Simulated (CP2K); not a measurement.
# PM6 run of CH4BClO (SMILES COBCl)

Aim: the vertical electron affinity of CH4BClO at PM6, from 2 runs. 

The calculation is run with CP2K 2026.2.

3 further runs of the same task are left out: 1 that didn't finish, 2 set aside as unsound or not needed.

## 1. The molecule

CH4BClO: 8 atoms, total charge 0, spin state singlet. SMILES: `COBCl`. The shape is that of a PBE0-D4/def2-TZVP optimisation. This is one conformer, not always the lowest.

Bond lengths: C1–O2 1.416 Å, O2–B3 1.334 Å, B3–Cl4 1.755 Å, C1–H5 1.091 Å, C1–H6 1.093 Å, C1–H7 1.091 Å, B3–H8 1.195 Å. Angles: C1–O2–B3 121.8°, O2–B3–Cl4 118.3°, O2–C1–H5 108.7°, O2–C1–H6 111.5°, O2–C1–H7 108.6°, O2–B3–H8 122.7°, Cl4–B3–H8 119.0°, H5–C1–H6 109.5°, H5–C1–H7 109.0°, H6–C1–H7 109.5°.

## 2. Energy and forces at PM6

gas.inp

```
&GLOBAL
  PROJECT gas
  RUN_TYPE ENERGY_FORCE
  PRINT_LEVEL MEDIUM
&END
&FORCE_EVAL
  METHOD QS
  &DFT
    &QS
      METHOD PM6
      EPS_DEFAULT 1.0E-10
      &SE
        &COULOMB
          CUTOFF [angstrom] 50
          RC_RANGE [angstrom] 0
        &END
        &EXCHANGE
          CUTOFF [angstrom] 50
          RC_RANGE [angstrom] 0
        &END
      &END
    &END
    &POISSON
      PERIODIC NONE
      POISSON_SOLVER ANALYTIC
    &END
    &SCF
      SCF_GUESS ATOMIC
      EPS_SCF 1.0E-06
      MAX_SCF 80
      ADDED_MOS 2
      &DIAGONALIZATION
        ALGORITHM STANDARD
      &END
      &MIXING
        METHOD DIRECT_P_MIXING
        ALPHA 0.4
      &END
    &END
    ! extra output
    &PRINT
      &MOMENTS
        PERIODIC F
        REFERENCE COM
        MAX_MOMENT 1
      &END
      &MO ON
        ENERGIES T
        OCCUPATION_NUMBERS T
        NDIGITS 6
        &EACH
          QS_SCF 0
        &END
        ADD_LAST NUMERIC
      &END
      &HIRSHFELD OFF
      &END
    &END
  &END
  &SUBSYS
    ! box in angstrom
    &CELL
      ABC 9.7 12.6 9.9
      PERIODIC NONE
    &END
    &COORD
      C      0.183600     1.104700    -0.077800
      O      0.201900    -0.193200    -0.643400
      B     -0.176100    -1.267300     0.051400
      Cl    -0.116600    -2.833000    -0.740100
      H     -0.475900     1.736300    -0.674900
      H     -0.167400     1.084900     0.957000
      H      1.194100     1.514600    -0.112600
      H     -0.551400    -1.204200     1.184700
    &END
    &TOPOLOGY
      &CENTER_COORDINATES
      &END
    &END
  &END
  &PRINT
    &FORCES ON
    &END
  &END
&END
```

The run is started by

```console
$ OMP_NUM_THREADS=1 cp2k.psmp -i gas.inp > gas.out 2>&1
```

Log:

```text
CP2K| version string:                                       CP2K version 2026.2
 CP2K| Input file name                                                   gas.inp

 GLOBAL| Basis set file name                                           BASIS_SET
 GLOBAL| Potential file name                                           POTENTIAL
 GLOBAL| Coordinate file name                                      __STD_INPUT__
 GLOBAL| Method name                                                        CP2K
 GLOBAL| Project name                                                        gas
 GLOBAL| Run type                                                   ENERGY_FORCE
 GLOBAL| FFT library                                                       FFTW3
 GLOBAL| Diagonalization library                                       ScaLAPACK
 GLOBAL| Global print level                                               MEDIUM
 GLOBAL| Total number of message passing processes                             1
 GLOBAL| Number of threads for this process                                    1
 GLOBAL| CPU model name                                                  UNKNOWN

 CELL| Volume [angstrom^3]:                                          1209.978000
 CELL| Vector a [angstrom]:       9.700     0.000     0.000   |a| =     9.700000
 CELL| Vector b [angstrom]:       0.000    12.600     0.000   |b| =    12.600000
 CELL| Vector c [angstrom]:       0.000     0.000     9.900   |c| =     9.900000
 CELL| Angle (b,c), alpha [degree]:                                    90.000000
 CELL| Angle (a,c), beta  [degree]:                                    90.000000
 CELL| Angle (a,b), gamma [degree]:                                    90.000000
 CELL| Numerically orthorhombic:                                             YES
 CELL| Periodicity                                                          NONE

 GENERATE|  Preliminary Number of Bonds generated:                             0
 GENERATE|  Achieved consistency in connectivity generation.

                                   2008 - 2015

 SEMIEMPIRICAL|                             Coulomb Integral cutoff/taper values
 SEMIEMPIRICAL| Cutoff [a.u.]                                             94.486
 SEMIEMPIRICAL| Taper  [a.u.]                                             94.486
 SEMIEMPIRICAL| Range  [a.u.]                                              0.000

 SEMIEMPIRICAL|                            Exchange Integral cutoff/taper values
 SEMIEMPIRICAL| Cutoff [a.u.]                                             94.486
 SEMIEMPIRICAL| Taper  [a.u.]                                             94.486
 SEMIEMPIRICAL| Range  [a.u.]                                              0.000

 ATOMIC KIND INFORMATION

  1. Atomic kind: C                                     Number of atoms:       1

     Orbital Basis Set                                             Carbon_STO-6G

       Number of orbital shell sets:                                           2
       Number of orbital shells:                                               2
       Number of primitive Cartesian functions:                               12
       Number of Cartesian basis functions:                                    4
       Number of spherical basis functions:                                    4
       Norm type:                                                              2

     AE Potential information for                                         Carbon
       Gaussian exponent of the core charge distribution:               3.373250
       Electronic configuration (s p d ...):                       2   2   0   0

  2. Atomic kind: O                                     Number of atoms:       1

     Orbital Basis Set                                             Oxygen_STO-6G

       Number of orbital shell sets:                                           2
       Number of orbital shells:                                               2
       Number of primitive Cartesian functions:                               12
       Number of Cartesian basis functions:                                    4
       Number of spherical basis functions:                                    4
       Norm type:                                                              2

     AE Potential information for                                         Oxygen
       Gaussian exponent of the core charge distribution:               3.753049
       Electronic configuration (s p d ...):                       2   4   0   0

  3. Atomic kind: B                                     Number of atoms:       1

     Orbital Basis Set                                              Boron_STO-6G

       Number of orbital shell sets:                                           2
       Number of orbital shells:                                               2
       Number of primitive Cartesian functions:                               12
       Number of Cartesian basis functions:                                    4
       Number of spherical basis functions:                                    4
       Norm type:                                                              2

     AE Potential information for                                          Boron
       Gaussian exponent of the core charge distribution:               2.974420
       Electronic configuration (s p d ...):                       2   1   0   0

  4. Atomic kind: Cl                                    Number of atoms:       1

     Orbital Basis Set                                           Chlorine_STO-6G

       Number of orbital shell sets:                                           3
       Number of orbital shells:                                               3
       Number of primitive Cartesian functions:                               18
       Number of Cartesian basis functions:                                   10
       Number of spherical basis functions:                                    9
       Norm type:                                                              2

     AE Potential information for                                       Chlorine
       Gaussian exponent of the core charge distribution:               2.040608
       Electronic configuration (s p d ...):                       2   5   0   0

  5. Atomic kind: H                                     Number of atoms:       4

     Orbital Basis Set                                           Hydrogen_STO-6G

       Number of orbital shell sets:                                           1
       Number of orbital shells:                                               1
       Number of primitive Cartesian functions:                                6
       Number of Cartesian basis functions:                                    1
       Number of spherical basis functions:                                    1
       Norm type:                                                              2

     AE Potential information for                                       Hydrogen
       Gaussian exponent of the core charge distribution:              12.500000
       Electronic configuration (s p d ...):                       1   0   0   0

 MOLECULE KIND INFORMATION

 All atoms are their own molecule, skipping detailed information

 TOTAL NUMBERS AND MAXIMUM NUMBERS

  Total number of            - Atomic kinds:                                   5
                             - Atoms:                                          8
                             - Shell sets:                                    13
                             - Shells:                                        13
                             - Primitive Cartesian functions:                 78
                             - Cartesian basis functions:                     26
                             - Spherical basis functions:                     25

  Maximum angular momentum of the orbital basis functions:                     2

 MODULE QUICKSTEP: ATOMIC COORDINATES IN ANGSTROM

   Atom Kind Element         X             Y             Z       Z(eff)     Mass
      1    1 C     6      4.712250      7.953050      4.649900   4.0000  12.0107
      2    2 O     8      4.730550      6.655150      4.084300   6.0000  15.9994
      3    3 B     5      4.352550      5.581050      4.779100   3.0000  10.8110
      4    4 Cl   17      4.412050      4.015350      3.987600   7.0000  35.4530
      5    5 H     1      4.052750      8.584650      4.052800   1.0000   1.0079
      6    5 H     1      4.361250      7.933250      5.684700   1.0000   1.0079
      7    5 H     1      5.722750      8.362950      4.615100   1.0000   1.0079
      8    5 H     1      3.977250      5.644150      5.912400   1.0000   1.0079

 SCF PARAMETERS         Density guess:                                    ATOMIC
                        --------------------------------------------------------
                        max_scf:                                              80
                        max_scf_history:                                       0
                        max_diis:                                              4
                        --------------------------------------------------------
                        eps_scf:                                        1.00E-06
                        eps_scf_history:                                0.00E+00
                        eps_diis:                                       1.00E-01
                        eps_eigval:                                     1.00E-05
                        --------------------------------------------------------
                        level_shift [a.u.]:                             0.000000
                        added MOs                                         2    0
                        --------------------------------------------------------
                        Mixing method:                           DIRECT_P_MIXING
                        --------------------------------------------------------
                        No outer SCF

 PW_GRID| Information for grid number                                          1
 PW_GRID| Cutoff [a.u.]                                                      1.0
 PW_GRID| spherical cutoff:                                                   NO
 PW_GRID|   Bounds   1             -4       4                Points:           9
 PW_GRID|   Bounds   2             -6       5                Points:          12
 PW_GRID|   Bounds   3             -4       4                Points:           9
 PW_GRID| Volume element (a.u.^3)   8.401         Volume (a.u.^3)      8165.3364
 PW_GRID| Grid span                                                    FULLSPACE

 POISSON| Solver                                                        ANALYTIC
 POISSON| Periodicity                                                       NONE

 Extrapolation method: initial_guess

 Number of electrons:                                                         24
 Number of occupied orbitals:                                                 12
 Number of molecular orbitals:                                                14

 Number of orbital functions:                                                 25
 Number of independent orbital functions:                                     25

 SCF WAVEFUNCTION OPTIMIZATION

  Step     Update method      Time    Convergence         Total energy    Change
  ------------------------------------------------------------------------------
     1 P_Mix/Diag. 0.40E+00    0.0     0.78485846       -23.7613727776 -2.38E+01
     2 P_Mix/Diag. 0.40E+00    0.0     0.47373439       -25.4033422808 -1.64E+00
     3 P_Mix/Diag. 0.40E+00    0.0     0.28594595       -26.5854763096 -1.18E+00
     4 P_Mix/Diag. 0.40E+00    0.0     0.17328604       -27.3708125205 -7.85E-01
     5 P_Mix/Diag. 0.40E+00    0.0     0.10837267       -27.8715336053 -5.01E-01
     6 P_Mix/Diag. 0.40E+00    0.0     0.07213055       -28.1836290431 -3.12E-01
     7 DIIS/Diag.  0.59E-02    0.0     0.11142123       -28.3756383269 -1.92E-01
     8 P_Mix/Diag. 0.40E+00    0.0     0.00270002       -28.6736969340 -2.98E-01
     9 DIIS/Diag.  0.27E-03    0.0     0.00278327       -28.6737011847 -4.25E-06
    10 DIIS/Diag.  0.45E-03    0.0     0.00120790       -28.6737133378 -1.22E-05
    11 DIIS/Diag.  0.71E-03    0.0     0.00040868       -28.6737097881  3.55E-06
    12 DIIS/Diag.  0.64E-03    0.0     0.00033280       -28.6737108249 -1.04E-06
    13 DIIS/Diag.  0.70E-03    0.0     0.00383521       -28.6737096944  1.13E-06
    14 DIIS/Diag.  0.21E-04    0.0     0.00004387       -28.6737163617 -6.67E-06
    15 DIIS/Diag.  0.11E-04    0.0     0.00004256       -28.6737163648 -3.03E-09
    16 DIIS/Diag.  0.12E-05    0.0     0.00000311       -28.6737163656 -8.03E-10
    17 DIIS/Diag.  0.55E-06    0.0     0.00000172       -28.6737163656 -9.58E-12
    18 DIIS/Diag.  0.67E-07    0.0     0.00000025       -28.6737163656 -2.30E-12

  *** SCF run converged in    18 steps ***

  Core-core repulsion energy [eV]:                           1327.36351093350277
  Core Hamiltonian energy [eV]:                             -1254.16489924981579
  Two-electron integral energy [eV]:                        -1706.90022860276486
  Electronic energy [eV]:                                   -2107.61501355119844

  Total energy [eV]:                                         -780.25150261769534

  Atomic reference energy [eV]:                               775.93496294774911
  Heat of formation [kcal/mol]:                               -99.54177741376192

 MO| EIGENVALUES AND OCCUPATION NUMBERS
 MO|
 MO|  Index      Eigenvalue [a.u.]        Eigenvalue [eV]             Occupation
 MO|      1              -1.146748             -31.204613               2.000000
 MO|      2              -0.964060             -26.233404               2.000000
 MO|      3              -0.941442             -25.617953               2.000000
 MO|      4              -0.721256             -19.626364               2.000000
 MO|      5              -0.623114             -16.955803               2.000000
 MO|      6              -0.607359             -16.527079               2.000000
 MO|      7              -0.579273             -15.762827               2.000000
 MO|      8              -0.487282             -13.259620               2.000000
 MO|      9              -0.464397             -12.636891               2.000000
 MO|     10              -0.441077             -12.002314               2.000000
 MO|     11              -0.407996             -11.102132               2.000000
 MO|     12              -0.389431             -10.596964               2.000000
 MO|     13               0.011910               0.324091               0.000000
 MO|     14               0.025414               0.691538               0.000000
 MO| Sum:                                                              24.000000
 MO| E(Fermi):           -0.389431 a.u.        -10.596964 eV
 MO| Band gap:            0.401341 a.u.         10.921056 eV

 POPULATION ANALYSIS

  # Atom   Element   Kind        Atomic population                    Net charge
       1      C         1                 4.149398                     -0.149398
       2      O         2                 6.395954                     -0.395954
       3      B         3                 2.776706                      0.223294
       4      Cl        4                 7.173758                     -0.173758
       5      H         5                 0.850286                      0.149714
       6      H         5                 0.867906                      0.132094
       7      H         5                 0.850256                      0.149744
       8      H         5                 0.935736                      0.064264
 # Total charge                          24.000000                     -0.000000

 SE_DIPOLE| Dipole type                                             non-periodic
 SE_DIPOLE| Moment [a.u.]           0.06799245      -1.21714149      -0.68041701
 SE_DIPOLE| Moment [Debye]          0.17281956      -3.09366480      -1.72944736
 SE_DIPOLE| Derivative [a.u.]       0.00000000       0.00000000       0.00000000

 ENERGY| Total FORCE_EVAL ( QS ) energy [hartree]            -28.673716365575547

 FORCES| Atomic forces [hartree/bohr]
 FORCES|   Atom     x               y               z               |f|
 FORCES|      1 -2.50740753E-03  7.45826332E-03  1.03431535E-02   1.29959074E-02
 FORCES|      2  1.04304653E-02  9.93883612E-03 -2.69056157E-02   3.05202756E-02
 FORCES|      3 -1.13874854E-02 -1.23296443E-02  2.87527558E-02   3.32928809E-02
 FORCES|      4  1.90954826E-03  4.21880945E-04 -5.47532516E-03   5.81408149E-03
 FORCES|      5 -3.46979027E-03 -1.58655038E-03 -5.07564661E-03   6.34970669E-03
 FORCES|      6 -1.27533271E-03  3.12039403E-04  3.89899153E-03   4.11411924E-03
 FORCES|      7  5.32882464E-03 -2.74709813E-03 -2.12037862E-03   6.35916077E-03
 FORCES|      8  9.71177711E-04 -1.46772694E-03 -3.41793482E-03   3.84443584E-03
 FORCES| Sum     2.49800181E-16  5.41233725E-16 -2.49800181E-16
 FORCES| Total atomic force                                       6.46323607E-16

 MEMORY| Estimated peak process memory [MiB]                                 138

 -------------------------------------------------------------------------------
 ----                             MULTIGRID INFO                            ----
 -------------------------------------------------------------------------------
 total grid count     :          3660              cutoff [a.u.]            1.00

 -------------------------------------------------------------------------------
 -                                                                             -
 -                                T I M I N G                                  -
 -                                                                             -
 -------------------------------------------------------------------------------
 SUBROUTINE                       CALLS  ASD         SELF TIME        TOTAL TIME
                                MAXIMUM       AVERAGE  MAXIMUM  AVERAGE  MAXIMUM
 CP2K                                 1  1.0    0.003    0.003    0.035    0.035
 qs_forces                            1  2.0    0.000    0.000    0.028    0.028
 qs_energies                          1  3.0    0.000    0.000    0.026    0.026
 scf_env_do_scf                       1  4.0    0.000    0.000    0.024    0.024
 scf_env_do_scf_inner_loop           18  5.0    0.001    0.001    0.024    0.024
 qs_scf_new_mos                      18  6.0    0.000    0.000    0.017    0.017
 calculate_dm_sparse                 18  7.0    0.000    0.000    0.010    0.010
 cp_dbcsr_plus_fm_fm_t               18  8.0    0.000    0.000    0.010    0.010
 dbcsr_multiply_generic              18  9.0    0.000    0.000    0.008    0.008
 rebuild_ks_matrix                   19  6.8    0.000    0.000    0.006    0.006
 build_se_fock_matrix                19  7.8    0.000    0.000    0.006    0.006
 qs_ks_update_qs_env                 18  6.0    0.000    0.000    0.006    0.006
 build_fock_matrix_coulomb           19  8.8    0.001    0.001    0.004    0.004
 make_m2s                            36 10.0    0.000    0.000    0.004    0.004
 qs_init_subsys                       1  2.0    0.001    0.001    0.004    0.004
 -------------------------------------------------------------------------------

 -------------------------------------------------------------------------------
```

Wall time 0.26 s (1 thread of Arm Neoverse V1, shared host).

[end of part 1 of 2]
